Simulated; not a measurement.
# A Ga vacancy in spinel ZnGa2O4, 55 atoms, charge −3

Aim: the barrier for an atom's jump, from a relaxed start and a climbing-image band; single points by other levels frame it (PBEsol and HSE06).

Program: an electronic-structure code, PAW, plane waves. These are calculated values, not measurements.

## 1. The system as built

55 atoms (8 Zn, 15 Ga, 32 O); a = 8.340 Å, b = 8.340 Å, c = 8.340 Å, α = 90.00°, β = 90.00°, γ = 90.00°. All atoms were shaken off their sites by about 0.02 Å along each axis. Defect site 1: (0.500, 0.500, 0.500).

Plan of the steps: (2) PBEsol relaxation at the single k point (¼, ¼, ¼), on 1 × NVIDIA GB200 with 8 threads of Arm Neoverse-V2; (3) HSE06 single point at the single k point (¼, ¼, ¼), on 1 × NVIDIA GB200 with 8 threads of Arm Neoverse-V2; (4) PBEsol band at the single k point (¼, ¼, ¼), on 1 × NVIDIA GB200 with 8 threads of Arm Neoverse-V2; (5) HSE06 single point at the single k point (¼, ¼, ¼), on 1 × NVIDIA GB200 with 8 threads of Arm Neoverse-V2.

## 2. PBEsol relaxation in the fixed cell

File in.yaml:

```yaml
crystal:
  lattice:
    - [8.340016, 0.000000, 0.000000]
    - [0.000000, 8.340016, 0.000000]
    - [0.000000, 0.000000, 8.340016]
  atoms:
    - { symbol: Zn, position: [0.873526, 0.374272, 0.371668] }
    - { symbol: Zn, position: [0.377831, 0.877062, 0.373267] }
    - { symbol: Zn, position: [0.372890, 0.372580, 0.875143] }
    - { symbol: Zn, position: [0.130022, 0.130402, 0.125070] }
    - { symbol: Zn, position: [0.881991, 0.877045, 0.871462] }
    - { symbol: Zn, position: [0.624628, 0.619542, 0.122079] }
    - { symbol: Zn, position: [0.627086, 0.125487, 0.622893] }
    - { symbol: Zn, position: [0.124936, 0.624406, 0.623129] }
    - { symbol: Ga, position: [0.500460, 0.003683, 0.999325] }
    - { symbol: Ga, position: [0.749695, 0.249044, 0.001670] }
    - { symbol: Ga, position: [0.751273, 0.001876, 0.254075] }
    - { symbol: Ga, position: [0.997388, 0.496687, 0.998002] }
    - { symbol: Ga, position: [0.246497, 0.751244, 0.001657] }
    - { symbol: Ga, position: [0.999604, 0.999875, 0.500170] }
    - { symbol: Ga, position: [0.250625, 0.252656, 0.499131] }
    - { symbol: Ga, position: [0.247666, 0.495697, 0.249114] }
    - { symbol: Ga, position: [0.501035, 0.247955, 0.251774] }
    - { symbol: Ga, position: [0.748363, 0.750014, 0.498272] }
    - { symbol: Ga, position: [0.249673, 0.001271, 0.749337] }
    - { symbol: Ga, position: [0.749922, 0.497055, 0.745807] }
    - { symbol: Ga, position: [0.001624, 0.751430, 0.248774] }
    - { symbol: Ga, position: [0.997525, 0.248440, 0.751126] }
    - { symbol: Ga, position: [0.500022, 0.751689, 0.748459] }
    - { symbol: O, position: [0.510969, 0.013970, 0.237059] }
    - { symbol: O, position: [0.738232, 0.240163, 0.242726] }
    - { symbol: O, position: [0.509467, 0.236682, 0.015431] }
    - { symbol: O, position: [0.738634, 0.008675, 0.011848] }
    - { symbol: O, position: [0.010545, 0.514739, 0.235283] }
    - { symbol: O, position: [0.237395, 0.737346, 0.238931] }
    - { symbol: O, position: [0.009848, 0.735040, 0.015827] }
    - { symbol: O, position: [0.238796, 0.511995, 0.009061] }
    - { symbol: O, position: [0.010837, 0.012158, 0.739998] }
    - { symbol: O, position: [0.241551, 0.237699, 0.739775] }
    - { symbol: O, position: [0.013386, 0.241454, 0.508303] }
    - { symbol: O, position: [0.238727, 0.019331, 0.511344] }
    - { symbol: O, position: [0.265175, 0.258328, 0.263484] }
    - { symbol: O, position: [0.490075, 0.491408, 0.261201] }
    - { symbol: O, position: [0.487484, 0.261740, 0.487846] }
    - { symbol: O, position: [0.261275, 0.486713, 0.487662] }
    - { symbol: O, position: [0.517677, 0.510841, 0.741095] }
    - { symbol: O, position: [0.737013, 0.741376, 0.736703] }
    - { symbol: O, position: [0.514496, 0.737361, 0.506336] }
    - { symbol: O, position: [0.738471, 0.512211, 0.511898] }
    - { symbol: O, position: [0.757392, 0.767600, 0.261168] }
    - { symbol: O, position: [0.987372, 0.988459, 0.261268] }
    - { symbol: O, position: [0.988745, 0.762516, 0.490993] }
    - { symbol: O, position: [0.764996, 0.992700, 0.491253] }
    - { symbol: O, position: [0.762922, 0.263101, 0.759679] }
    - { symbol: O, position: [0.989661, 0.488172, 0.759566] }
    - { symbol: O, position: [0.986712, 0.261728, 0.988923] }
    - { symbol: O, position: [0.760700, 0.492372, 0.987901] }
    - { symbol: O, position: [0.262498, 0.763527, 0.761607] }
    - { symbol: O, position: [0.487640, 0.988580, 0.758058] }
    - { symbol: O, position: [0.486893, 0.763596, 0.986016] }
    - { symbol: O, position: [0.260196, 0.987609, 0.988875] }
  symmetry: { detect: false }
kpoints:
  mp_grid: { grid: [1, 1, 1], shift: [0.25, 0.25, 0.25] }
hamiltonian:
  xc: pbesol
total_charge: -3
scf:
  occupations: { method: fermi_dirac, width: 0.01 }
relax:
  f_tol: 0.03
  max_steps: 80
  escape_saddle: false
  adjacent_minimum: "off"
output:
  forces: true
  eigenvalues: true
  populations: true
  charged_corrections: { epsilon: 10.4 }
```

Command:

```console
dft run in.yaml --threads 8 --pin off --max-ram 118750MiB --runs-dir r --events-out ev --progress --plain --backend cuda --devices 0, --max-vram 170GiB
```

Only the run's report was kept, not its log:

```
                           item             value
                    plane waves             11363
                       k points                 1
                          bands               298
                      electrons               486
SCF iterations of the last step                 8
               free energy (eV)      -100331.1343
        E at zero smearing (eV)      -100331.1343
              Fermi energy (eV)             9.802
           largest force (eV/Å)  0.008 on atom 40
             monopole term (eV)             2.120
```

It took 2.7 s on 1 × NVIDIA GB200 with 8 threads of Arm Neoverse-V2, shared host; peak host memory 1.8 GiB.

Recorded steps of the relaxation:

```csv
accepted step,energy change (eV),largest force component (eV/Å),SCF cycles
1,0.000,2.596,9
2,-2.198,1.599,6
3,-2.947,0.118,7
4,-2.957,0.007,8
```

Largest shifts, less the median shift:

| atom | shift (Å) | dx | dy | dz |
| --- | --- | --- | --- | --- |
| O42 | 0.239 | 0.008 | 0.227 | 0.076 |
| O43 | 0.214 | 0.209 | 0.036 | 0.030 |
| O37 | 0.213 | -0.044 | -0.046 | -0.204 |
| O39 | 0.205 | -0.204 | -0.007 | -0.024 |
| O38 | 0.202 | -0.022 | -0.199 | -0.025 |
| O40 | 0.194 | -0.018 | 0.048 | 0.187 |
| Ga16 | 0.157 | 0.101 | 0.080 | 0.089 |
| Ga17 | 0.129 | 0.027 | 0.107 | 0.067 |

Neighbours of the vacant site, before and after:

| atom | before (Å) | after (Å) | own shift (Å) |
| --- | --- | --- | --- |
| O38 | 1.992 | 2.199 | 0.208 |
| O40 | 2.018 | 2.201 | 0.188 |
| O39 | 1.997 | 2.202 | 0.206 |
| O43 | 1.994 | 2.205 | 0.213 |
| O37 | 1.995 | 2.207 | 0.219 |
| O42 | 1.984 | 2.208 | 0.233 |
| Ga15 | 2.929 | 2.831 | 0.106 |
| Ga20 | 2.924 | 2.834 | 0.092 |

At the single k point (¼, ¼, ¼) the filled levels end at 8.146 eV and the empty ones begin at 11.452 eV, a spacing of 3.31 eV.

## 3. HSE06 single point

File in.yaml:

```yaml
crystal:
  lattice:
    - [8.340016, 0.000000, 0.000000]
    - [0.000000, 8.340016, 0.000000]
    - [0.000000, 0.000000, 8.340016]
  atoms:
    - { symbol: Zn, position: [0.880336, 0.378208, 0.377295] }
    - { symbol: Zn, position: [0.377848, 0.880697, 0.377272] }
    - { symbol: Zn, position: [0.377870, 0.378186, 0.879764] }
    - { symbol: Zn, position: [0.127310, 0.127639, 0.126743] }
    - { symbol: Zn, position: [0.873042, 0.873371, 0.872495] }
    - { symbol: Zn, position: [0.622486, 0.622838, 0.119410] }
    - { symbol: Zn, position: [0.622509, 0.120347, 0.621935] }
    - { symbol: Zn, position: [0.119999, 0.622841, 0.621924] }
    - { symbol: Ga, position: [0.500172, 0.000521, 0.999601] }
    - { symbol: Ga, position: [0.749354, 0.251352, 0.999598] }
    - { symbol: Ga, position: [0.749358, 0.000522, 0.250413] }
    - { symbol: Ga, position: [0.000201, 0.500510, 0.999623] }
    - { symbol: Ga, position: [0.251011, 0.749684, 0.999607] }
    - { symbol: Ga, position: [0.000179, 0.000536, 0.499607] }
    - { symbol: Ga, position: [0.259813, 0.260146, 0.503746] }
    - { symbol: Ga, position: [0.259829, 0.504661, 0.259252] }
    - { symbol: Ga, position: [0.504330, 0.260149, 0.259254] }
    - { symbol: Ga, position: [0.740545, 0.740903, 0.495452] }
    - { symbol: Ga, position: [0.250992, 0.000511, 0.748784] }
    - { symbol: Ga, position: [0.740568, 0.496394, 0.739981] }
    - { symbol: Ga, position: [0.000175, 0.749688, 0.250440] }
    - { symbol: Ga, position: [0.000185, 0.251342, 0.748790] }
    - { symbol: Ga, position: [0.496043, 0.740895, 0.739965] }
    - { symbol: O, position: [0.513601, 0.011747, 0.234397] }
    - { symbol: O, position: [0.743530, 0.239509, 0.238596] }
    - { symbol: O, position: [0.513598, 0.235316, 0.010834] }
    - { symbol: O, position: [0.741413, 0.011727, 0.010804] }
    - { symbol: O, position: [0.011406, 0.513933, 0.234413] }
    - { symbol: O, position: [0.239176, 0.743854, 0.238603] }
    - { symbol: O, position: [0.011399, 0.741745, 0.010816] }
    - { symbol: O, position: [0.234991, 0.513928, 0.010836] }
    - { symbol: O, position: [0.011382, 0.011716, 0.740832] }
    - { symbol: O, position: [0.239166, 0.239502, 0.742954] }
    - { symbol: O, position: [0.011397, 0.235322, 0.513027] }
    - { symbol: O, position: [0.234972, 0.011747, 0.513025] }
    - { symbol: O, position: [0.260901, 0.261230, 0.260328] }
    - { symbol: O, position: [0.484854, 0.485172, 0.236281] }
    - { symbol: O, position: [0.484843, 0.237178, 0.484283] }
    - { symbol: O, position: [0.236843, 0.485179, 0.484276] }
    - { symbol: O, position: [0.515542, 0.515878, 0.762996] }
    - { symbol: O, position: [0.739464, 0.739815, 0.738893] }
    - { symbol: O, position: [0.515525, 0.763894, 0.514945] }
    - { symbol: O, position: [0.763516, 0.515874, 0.514953] }
    - { symbol: O, position: [0.761193, 0.761529, 0.256250] }
    - { symbol: O, position: [0.988987, 0.989311, 0.258384] }
    - { symbol: O, position: [0.988954, 0.765731, 0.486192] }
    - { symbol: O, position: [0.765385, 0.989300, 0.486179] }
    - { symbol: O, position: [0.761196, 0.257180, 0.760620] }
    - { symbol: O, position: [0.988962, 0.487104, 0.764821] }
    - { symbol: O, position: [0.988985, 0.259287, 0.988408] }
    - { symbol: O, position: [0.765405, 0.487102, 0.988391] }
    - { symbol: O, position: [0.256845, 0.761524, 0.760618] }
    - { symbol: O, position: [0.486759, 0.989293, 0.764814] }
    - { symbol: O, position: [0.486763, 0.765732, 0.988393] }
    - { symbol: O, position: [0.258955, 0.989306, 0.988406] }
  symmetry: { detect: false }
kpoints:
  mp_grid: { grid: [1, 1, 1], shift: [0.25, 0.25, 0.25] }
hamiltonian:
  xc: hse06
total_charge: -3
scf:
  occupations: { method: fermi_dirac, width: 0.01 }
output:
  forces: true
  eigenvalues: true
  populations: true
  charged_corrections: { epsilon: 10.4 }
  eigenstates: { kpoints: [[0.25, 0.25, 0.25]], e_range: [-6.0, 6.0], localisation: true }
```

Command:

```console
dft run in.yaml --threads 8 --pin off --max-ram 118750MiB --runs-dir r --events-out ev --progress --plain --backend cuda --devices 0, --max-vram 170GiB
```

The log of this run was not kept. Its report gave:

```csv
item,value
plane waves,11363
k points,1
bands,298
electrons,486
SCF iterations,19
outer exchange loops,2
free energy (eV),-101445.4148
E at zero smearing (eV),-101445.4148
Fermi energy (eV),9.580
largest force (eV/Å),0.264 on atom 38
monopole term (eV),2.120
```

Run time: 11 s. Hardware: 1 × NVIDIA GB200 with 8 threads of Arm Neoverse-V2, shared host; peak host memory 2.6 GiB.

Spacing of the frontier levels at the single k point (¼, ¼, ¼): 5.19 eV (6.983 to 12.170 eV).

The states next to the gap (eigenstates.tsv), from the top filled level:

```csv
level (eV),spin,filling,atoms sharing it,main element,its share,largest atom
-0.43,both,2.00,23.3,O,0.87,–
-0.43,both,2.00,27.5,O,0.88,–
-0.32,both,2.00,12.0,O,0.91,O37 (0.12)
-0.09,both,2.00,11.1,O,0.91,O42 (0.16)
-0.09,both,2.00,11.1,O,0.91,O37 (0.14)
0.00,both,2.00,9.5,O,0.90,O38 (0.20)
0.00,both,2.00,9.5,O,0.90,O43 (0.16)
5.19,both,0.00,53.0,O,0.59,–
```

The largest force by HSE06 is 0.26 eV/Å, on O38: the geometry is not this level's minimum.

(Continued in part 2 of 2.)
